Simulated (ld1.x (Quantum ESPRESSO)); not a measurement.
**Pseudopotential generation for Mo: PAW, PBE**

Do these settings give a usable potential? It is generated, then checked for transferability, scattering, ghosts and hardness.

Method: ld1.x (Quantum ESPRESSO) 7.5, PBE, scalar-relativistic.

## 1. Starting point

The settings as typed:

* element: molybdenum (Mo, Z = 42)
* type: PAW
* frozen core: [Ar] 3d10
* valence charge: 14
* reference configuration: 4s2 4p6 4d5 5s1 5p0
* partial waves: 4s (bound): rcut 1.45, rcutus 1.80 bohr; 5s (bound): rcut 1.45, rcutus 1.80 bohr; 4p (bound): rcut 2.00, rcutus 2.30 bohr; 5p (bound, empty): rcut 2.00, rcutus 2.30 bohr; 4d (bound): rcut 1.25, rcutus 1.55 bohr; 4d channel at 1.15 Ry: rcut 1.25, rcutus 1.55 bohr
* local potential: all-electron potential smoothed inside 1.80 bohr (lloc = -1)
* core correction: Bessel-smoothed model core, default radius (core density twice the valence density)
* augmentation charge: BESSEL, radius 0.90 bohr

An earlier all-electron run gives the scale for the radii.

All-electron outer shells of the reference configuration (PBE, scalar-relativistic, ld1.x):

```tsv
shell	level (eV)	outermost node (bohr)	outermost maximum (bohr)
3p	-379.25	0.17	0.38
3d	-220.98	–	0.32
4s	-64.35	0.51	0.99
4p	-38.49	0.52	1.08
5s	-4.09	1.34	2.93
4d	-3.75	0.53	1.38
5p	-1.04	1.54	4.11
```

## 2. The generation run

The input, Mo.in:

```
 &input
   title='Mo', zed=42., rel=1, dft='PBE', iswitch=3,
   config='[Kr] 4d5 5s1 5p0',
   nld=3, rlderiv=2.50, eminld=-7.0, emaxld=5.0, deld=0.02
 /
 &inputp
   pseudotype=3, lpaw=.true., tm=.true., lloc=-1, rcloc=1.80,
   nlcc=.true., new_core_ps=.true.,
   which_augfun='BESSEL', rmatch_augfun=0.90,
   file_pseudopw='Mo.UPF', file_wfcaegen='ae.wfc', file_wfcncgen='nc.wfc', file_beta='beta', file_chi='chi', file_wfcusgen='us.wfc'
 /
6
4S  1  0   2.00   0.00  1.45  1.80  0.0
5S  2  0   1.00   0.00  1.45  1.80  0.0
4P  2  1   6.00   0.00  2.00  2.30  0.0
5P  3  1   0.00   0.00  2.00  2.30  0.0
4D  3  2   5.00   0.00  1.25  1.55  0.0
4D  3  2   0.00   1.15  1.25  1.55  0.0
 &test
   configts(1)='4s2 4p6 4d5 5s1 5p0'
 /
```

Run with:

```bash
ld1.x < Mo.in > Mo.out
```

Output in Mo.out (without the banner and most projector matrices):

```text
     Program LD1 v.7.5
     --------------------------- All-electron run ----------------------------

     Mo
     scalar relativistic calculation

     atomic number is 42.00
     dft =PBE   lsd =0 sic =0 latt =0  beta=0.20 tr2=1.0E-14
     Exchange-correlation= PBE
                           (   1   4   3   4   0   0   0)
     mesh =1229 r(mesh) = 100.71859 a.u. xmin = -7.00 dx = 0.01250
     1 Ry =  13.60569312 eV, c = 137.03599908

     n l     nl                  e(Ry)          e(Ha)          e(eV)
     1 0     1S 1( 2.00)     -1456.9408      -728.4704    -19822.6900
     2 0     2S 1( 2.00)      -205.7692      -102.8846     -2799.6323
     2 1     2P 1( 6.00)      -183.9502       -91.9751     -2502.7696
     3 0     3S 1( 2.00)       -35.0245       -17.5123      -476.5332
     3 1     3P 1( 6.00)       -27.8740       -13.9370      -379.2445
     4 0     4S 1( 2.00)        -4.7294        -2.3647       -64.3466
     4 1     4P 1( 6.00)        -2.8286        -1.4143       -38.4852
     3 2     3D 1(10.00)       -16.2417        -8.1208      -220.9794
     4 2     4D 1( 5.00)        -0.2758        -0.1379        -3.7528
     5 0     5S 1( 1.00)        -0.3003        -0.1502        -4.0863
     5 1     5P 1( 0.00)        -0.0767        -0.0383        -1.0434

     final scf error:  3.0E-18 reached in  30 iterations

     Etot =   -8097.243804 Ry,   -4048.621902 Ha, -110168.614337 eV

     Ekin =    8348.961097 Ry,    4174.480548 Ha,  113593.402581 eV
     Encl =  -19514.479581 Ry,   -9757.239791 Ha, -265508.020635 eV
     Eh   =    3315.195666 Ry,    1657.597833 Ha,   45105.534870 eV
     Exc  =    -246.920985 Ry,    -123.460493 Ha,   -3359.531153 eV

     normalization and overlap integrals

     s(1S/1S) =  1.000000  <r> =   0.0352  <r2> =    0.0017  r(max) =   0.0229
     s(2S/2S) =  1.000000  <r> =   0.1537  <r2> =    0.0279  r(max) =   0.1303
     s(2P/2P) =  1.000000  <r> =   0.1340  <r2> =    0.0219  r(max) =   0.1041
     s(3S/3S) =  1.000000  <r> =   0.4289  <r2> =    0.2107  r(max) =   0.3819
     s(3P/3P) =  1.000000  <r> =   0.4306  <r2> =    0.2158  r(max) =   0.3771
     s(4S/4S) =  1.000000  <r> =   1.1075  <r2> =    1.3914  r(max) =   0.9874
     s(4P/4P) =  1.000000  <r> =   1.2378  <r2> =    1.7597  r(max) =   1.0777
     s(3D/3D) =  1.000000  <r> =   0.4153  <r2> =    0.2074  r(max) =   0.3246
     s(4D/4D) =  1.000000  <r> =   1.9997  <r2> =    5.0758  r(max) =   1.3838
     s(5S/5S) =  1.000000  <r> =   3.5954  <r2> =   14.9208  r(max) =   2.9295
     s(5P/5P) =  1.000000  <r> =   5.3883  <r2> =   34.4647  r(max) =   4.1055

     ------------------------ End of All-electron run ------------------------

     --------------------- Generating PAW atomic setup --------------------

      Generating local potential from pseudized AE potential:
      Matching radius rcloc =   1.8000

      Local pseudo, rcloc= 1.799 Estimated cut-off energy=     7.78 Ry

      Computing core charge for nlcc:

       r > 0.72 : true rho core
      Core charge pseudized with two Bessel functions
      Integrated core pseudo-charge :  15.70
      Wfc-us  4S rcutus= 1.799  Estimated cut-off energy=    16.98 Ry
      Wfc-us  5S rcutus= 1.799  Estimated cut-off energy=    34.29 Ry
      Wfc-us  4P rcutus= 2.310  Estimated cut-off energy=    16.38 Ry
      Wfc-us  5P rcutus= 2.310  Estimated cut-off energy=    30.77 Ry
      Wfc-us  4D rcutus= 1.549  Estimated cut-off energy=    46.73 Ry
      Wfc-us  4D rcutus= 1.549  Estimated cut-off energy=    50.61 Ry

     Required augmentation: BESSEL   radius:    0.900000
     Suggested rho cutoff for augmentation: 121.31 Ry

     Estimated PAW energy = -363.114694 Ryd

     The PAW screened D coefficients
     5.54948     2.79549     0.00000     0.00000     0.00000     0.00000
     2.79549     1.12318     0.00000     0.00000     0.00000     0.00000
     0.00000     0.00000    -1.37843     0.65263     0.00000     0.00000
     0.00000     0.00000     0.65263     0.26497     0.00000     0.00000
     0.00000     0.00000     0.00000     0.00000    -0.31107    -0.27747
     0.00000     0.00000     0.00000     0.00000    -0.27747    -0.24025

     The PAW descreened D coefficients (US)
    -0.51722    -1.00146     0.00000     0.00000     0.00000     0.00000
    -1.00146    -0.84341     0.00000     0.00000     0.00000     0.00000
     0.00000     0.00000     5.89063    -1.63310     0.00000     0.00000
     0.00000     0.00000    -1.63310    -2.29326     0.00000     0.00000
     0.00000     0.00000     0.00000     0.00000    -0.12323    -0.05641
     0.00000     0.00000     0.00000     0.00000    -0.05641     0.00443

     ------------------- End of pseudopotential generation -------------------

     [... the all-electron block is printed once more ...]


     Computing logarithmic derivative in   2.50578
     Computing logarithmic derivative in   2.50578
     Computing the partial wave expansion
     R is outside the sphere for l=    0 j= 0.00
     R is outside the sphere for l=    0 j= 0.00
     R is outside the sphere for l=    1 j= 0.00
     R is outside the sphere for l=    1 j= 0.00
     R is outside the sphere for l=    2 j= 0.00
     R is outside the sphere for l=    2 j= 0.00

     ---------------------- Testing the pseudopotential ----------------------

     Mo
     scalar relativistic calculation

     atomic number is 42.00   valence charge is 14.00
     dft = SLA  PW   PBX  PBC   lsd =0 sic =0 latt =0  beta=0.20 tr2=1.0E-14
     mesh =1229 r(mesh) = 100.71859 xmin = -7.00 dx = 0.01250

     n l     nl             e AE (Ry)        e PS (Ry)    De AE-PS (Ry)
     1 0     4S   1( 2.00)       -4.72938       -4.72936       -0.00003
     2 1     4P   1( 6.00)       -2.82861       -2.82858       -0.00003
     3 2     4D   1( 5.00)       -0.27582       -0.27582       -0.00001
     2 0     5S   1( 1.00)       -0.30034       -0.30033       -0.00000
     3 1     5P   1( 0.00)       -0.07669       -0.07669        0.00000

     eps = 6.3E-15  iter = 11

     Etot =   -8097.243804 Ry,   -4048.621902 Ha, -110168.614337 eV
     Etotps =  -363.114688 Ry,    -181.557344 Ha,   -4940.427018 eV

     Ekin =     191.879640 Ry,      95.939820 Ha,    2610.655501 eV
     Encl =    -420.872426 Ry,    -210.436213 Ha,   -5726.261066 eV
     Ehrt =     112.799263 Ry,      56.399631 Ha,    1534.712157 eV
     Ecxc =    -246.921166 Ry,    -123.460583 Ha,   -3359.533609 eV
     (Ecc =     -60.330760 Ry,     -30.165380 Ha,    -820.841806 eV)

     ---------------------- End of pseudopotential test ----------------------
```

Run time: 2.5 s. Hardware: 1 thread of Neoverse-V1, shared host. (Generation and the later configuration tests together.)

Partial waves on a coarse radial grid (AE all-electron, PS pseudo):

```csv
r (bohr),4s AE,4s PS,5s AE,5s PS
0.115,0.3698,0.2812,-0.1033,-0.1656
0.230,-0.3377,0.5464,0.0967,-0.3142
0.345,-0.5845,0.7811,0.1593,-0.4315
0.460,-0.2355,0.9734,0.0508,-0.5073
0.575,0.2750,1.1150,-0.0973,-0.5373
0.690,0.6995,1.2017,-0.2086,-0.5226
0.805,0.9669,1.2340,-0.2610,-0.4696
0.920,1.0879,1.2162,-0.2587,-0.3878
1.035,1.0985,1.1561,-0.2151,-0.2882
1.150,1.0378,1.0639,-0.1449,-0.1812
1.265,0.9378,0.9510,-0.0605,-0.0749
1.380,0.8214,0.8288,0.0287,0.0251
1.495,0.7033,0.7070,0.1164,0.1166
1.610,0.5921,0.5933,0.1986,0.1991
1.725,0.4921,0.4922,0.2731,0.2732
1.840,0.4049,0.4049,0.3389,0.3389
1.955,0.3306,0.3306,0.3956,0.3956
2.070,0.2682,0.2682,0.4436,0.4436
2.185,0.2165,0.2165,0.4832,0.4832
2.300,0.1740,0.1740,0.5152,0.5152
2.415,0.1394,0.1394,0.5403,0.5403
2.530,0.1113,0.1113,0.5592,0.5592
2.645,0.0887,0.0887,0.5726,0.5726
2.760,0.0705,0.0705,0.5810,0.5810
2.875,0.0560,0.0560,0.5852,0.5852
2.990,0.0444,0.0444,0.5857,0.5857
```

## 3. Transferability test

The input, Mo.test.in:

```
 &input
   title='Mo', zed=42., rel=1, dft='PBE', iswitch=2,
   config='[Kr] 4d5 5s1 5p0'
 /
 &test
   file_pseudo='Mo.UPF', nconf=8,
   configts(1)='4s2 4p6 4d5 5s1 5p0',
   configts(2)='4s2 4p6 4d5 5s0 5p0',
   configts(3)='4s2 4p6 4d4 5s0 5p0',
   configts(4)='4s2 4p6 4d3 5s0 5p0',
   configts(5)='4s2 4p5 4d5 5s1 5p0',
   configts(6)='4s1 4p6 4d5 5s1 5p0',
   configts(7)='4s2 4p6 4d4 5s1 5p1',
   configts(8)='4s2 4p6 4d5.5 5s0.5 5p0'
 /
```

Run with:

```bash
ld1.x < Mo.test.in > Mo.test.out
```

Mo.test.out, the pseudopotential blocks, each with the warnings that came before it:

```text
     ---------------------- Testing the pseudopotential ----------------------

     Mo
     scalar relativistic calculation

     atomic number is 42.00   valence charge is 14.00
     dft =SLA  PW   PBX  PBC   lsd =0 sic =0 latt =0  beta=0.20 tr2=1.0E-14
     mesh =1229 r(mesh) = 100.71859 xmin = -7.00 dx = 0.01250

     n l     nl             e AE (Ry)        e PS (Ry)    De AE-PS (Ry)
     1 0     4S   1( 2.00)       -4.72938       -4.72936       -0.00003
     2 1     4P   1( 6.00)       -2.82861       -2.82858       -0.00003
     3 2     4D   1( 5.00)       -0.27582       -0.27582       -0.00001
     2 0     5S   1( 1.00)       -0.30034       -0.30033       -0.00000
     3 1     5P   1( 0.00)       -0.07669       -0.07669        0.00000

     eps = 6.5E-15  iter = 11

     Etot =   -8097.243804 Ry,   -4048.621902 Ha, -110168.614337 eV
     Etotps =  -363.114688 Ry,    -181.557344 Ha,   -4940.427018 eV

     Ekin =     191.879640 Ry,      95.939820 Ha,    2610.655496 eV
     Encl =    -420.872425 Ry,    -210.436213 Ha,   -5726.261061 eV
     Ehrt =     112.799263 Ry,      56.399631 Ha,    1534.712157 eV
     Ecxc =    -246.921166 Ry,    -123.460583 Ha,   -3359.533609 eV
     (Ecc =     -60.330760 Ry,     -30.165380 Ha,    -820.841806 eV)

     ---------------------- End of pseudopotential test ----------------------

     Warning: convergence not achieved
     Warning: n=2, l=1 expected 0 nodes, found 1
     ---------------------- Testing the pseudopotential ----------------------

     Mo
     [...]
     n l     nl             e AE (Ry)        e PS (Ry)    De AE-PS (Ry)
     1 0     4S   1( 2.00)       -5.22677       -5.24756        0.02078  !
     2 1     4P   1( 6.00)       -3.32867       -3.33750        0.00884  !
     3 2     4D   1( 5.00)       -0.76541       -0.77025        0.00485
     2 0     5S   1( 0.00)       -0.72238       -0.72052       -0.00186
     3 1     5P   1( 0.00)       -0.43422       -0.43565        0.00143

     eps = 1.3E-05  iter =201

     Etot =   -8096.737397 Ry,   -4048.368698 Ha, -110161.724320 eV
     Etotps =  -362.609970 Ry,    -181.304985 Ha,   -4933.559975 eV
     dEtot_ae =       0.506407 Ry
     dEtot_ps =       0.504718 Ry,   Delta E=       0.001689 Ry

     [...]
     ---------------------- End of pseudopotential test ----------------------

     ---------------------- Testing the pseudopotential ----------------------

     Mo
     [...]
     n l     nl             e AE (Ry)        e PS (Ry)    De AE-PS (Ry)
     1 0     4S   1( 2.00)       -6.08228       -6.06871       -0.01357  !
     2 1     4P   1( 6.00)       -4.17108       -4.16354       -0.00754  !
     3 2     4D   1( 4.00)       -1.53074       -1.52574       -0.00500  !
     2 0     5S   1( 0.00)       -1.30116       -1.30141        0.00024
     3 1     5P   1( 0.00)       -0.93263       -0.93741        0.00477

     eps = 7.9E-16  iter = 25

     Etot =   -8095.600994 Ry,   -4047.800497 Ha, -110146.262764 eV
     Etotps =  -361.473235 Ry,    -180.736618 Ha,   -4918.093908 eV
     dEtot_ae =       1.642810 Ry
     dEtot_ps =       1.641453 Ry,   Delta E=       0.001357 Ry

     [...]
     ---------------------- End of pseudopotential test ----------------------
```

6 tests gave no usable energy difference (4s2 4p6 4d5 5s0 5p0; 4s2 4p6 4d3 5s0 5p0; 4s2 4p5 4d5 5s1 5p0; 4s1 4p6 4d5 5s1 5p0; others); the test run stopped with "negative rho".

Excitation and ionisation energies from 4s2 4p6 4d5 5s1 5p0, with the error of the potential.

```tsv
valence configuration	charge	ΔE all-electron (eV)	error AE − PS (meV)
4s2 4p6 4d4 5s0 5p0	+2	22.352	+18
```

## 4. Does it scatter like the atom?

Taken from the files of the generation run. The phase is arctan(r·u′/u) with u = r·R, unwrapped, with energies in Ry. A pole is an energy at which the radial function vanishes at the test radius. The pseudo phase is shifted by a multiple of π to meet the all-electron one at the reference energy. Levels narrower than the energy grid can be missing from the poles. Left out: p, where the overlap operator is not positive , so their phases aren't trusted. The last column is the largest difference on the grid between −1 and +1 Ry.

| channel | radius (bohr) | reference (Ry) | poles AE | poles PS | window around the reference with phases within 0.05 rad (Ry) | largest difference near zero (rad) |
| --- | --- | --- | --- | --- | --- | --- |
| s | 2.51 | -0.30 | -4.67, 3.32 | -4.67, 3.35 | the whole range | 0.001 |
| d | 2.51 | -0.28 | 0.37 | 0.37 | the whole range | 0.000 |

Phases (rad) along the scan:

```csv
E (Ry),s AE,s PS,d AE,d PS
-7.00,1.402,1.402,1.419,1.419
-6.48,1.391,1.391,1.413,1.413
-5.96,1.377,1.377,1.406,1.406
-5.44,1.353,1.353,1.397,1.397
-4.92,1.216,1.216,1.388,1.388
-4.40,-1.721,-1.721,1.377,1.377
-3.88,-1.771,-1.771,1.363,1.363
-3.36,-1.801,-1.801,1.346,1.346
-2.84,-1.832,-1.832,1.323,1.323
-2.32,-1.872,-1.872,1.290,1.290
-1.80,-1.929,-1.928,1.238,1.238
-1.28,-2.019,-2.019,1.134,1.134
-0.76,-2.191,-2.190,0.782,0.782
-0.24,-2.596,-2.596,-0.984,-0.984
0.28,-3.493,-3.492,-1.537,-1.537
0.80,-4.161,-4.161,-1.688,-1.688
1.32,-4.426,-4.425,-1.790,-1.790
1.84,-4.552,-4.551,-1.904,-1.905
2.36,-4.627,-4.626,-2.094,-2.094
2.88,-4.678,-4.677,-2.548,-2.549
3.40,-4.718,-4.716,-3.556,-3.557
3.92,-4.752,-4.749,-4.186,-4.187
4.44,-4.784,-4.780,-4.420,-4.421
4.96,-4.817,-4.812,-4.533,-4.533
```

## 5. Cutoff and ghost test in a Bessel basis

This step uses the generator's waves and projectors in a separate script. Basis: spherical Bessel functions vanishing at 20 bohr, q² up to the cutoff; potential fixed at the reference.

No cutoffs are read. The overlap operator is not positive in p (lowest eigenvalue -1.008), so the test is not defined there. The ghost test is not conclusive.

## 6. Results

| quantity | value |
| --- | --- |
| cutoffs | not determined |
| bound ghosts | not determined |
| largest test error (AE − PS) | +18 meV, for 4s2 4p6 4d4 5s0 5p0 (6 tests unsolved) |
| largest phase difference near zero energy, channels read | 0.001 rad |
| lowest eigenvalue of the overlap (Bessel basis) | -1.008 (p) |

In words: The overlap operator is not positive definite in p, so a plane-wave run would break down once the basis is large enough. The worst unpolarised test, 4s2 4p6 4d4 5s0 5p0, is off by 18 meV on 22.4 eV; by total energies transferability rates as good where solved. The test run broke off, so later configurations gave nothing; the verdict rests on few tests. No cutoffs are read. Ghosts could not be judged. Near zero energy the phases of the channels with partial waves that could be evaluated agree within 0.001 rad.
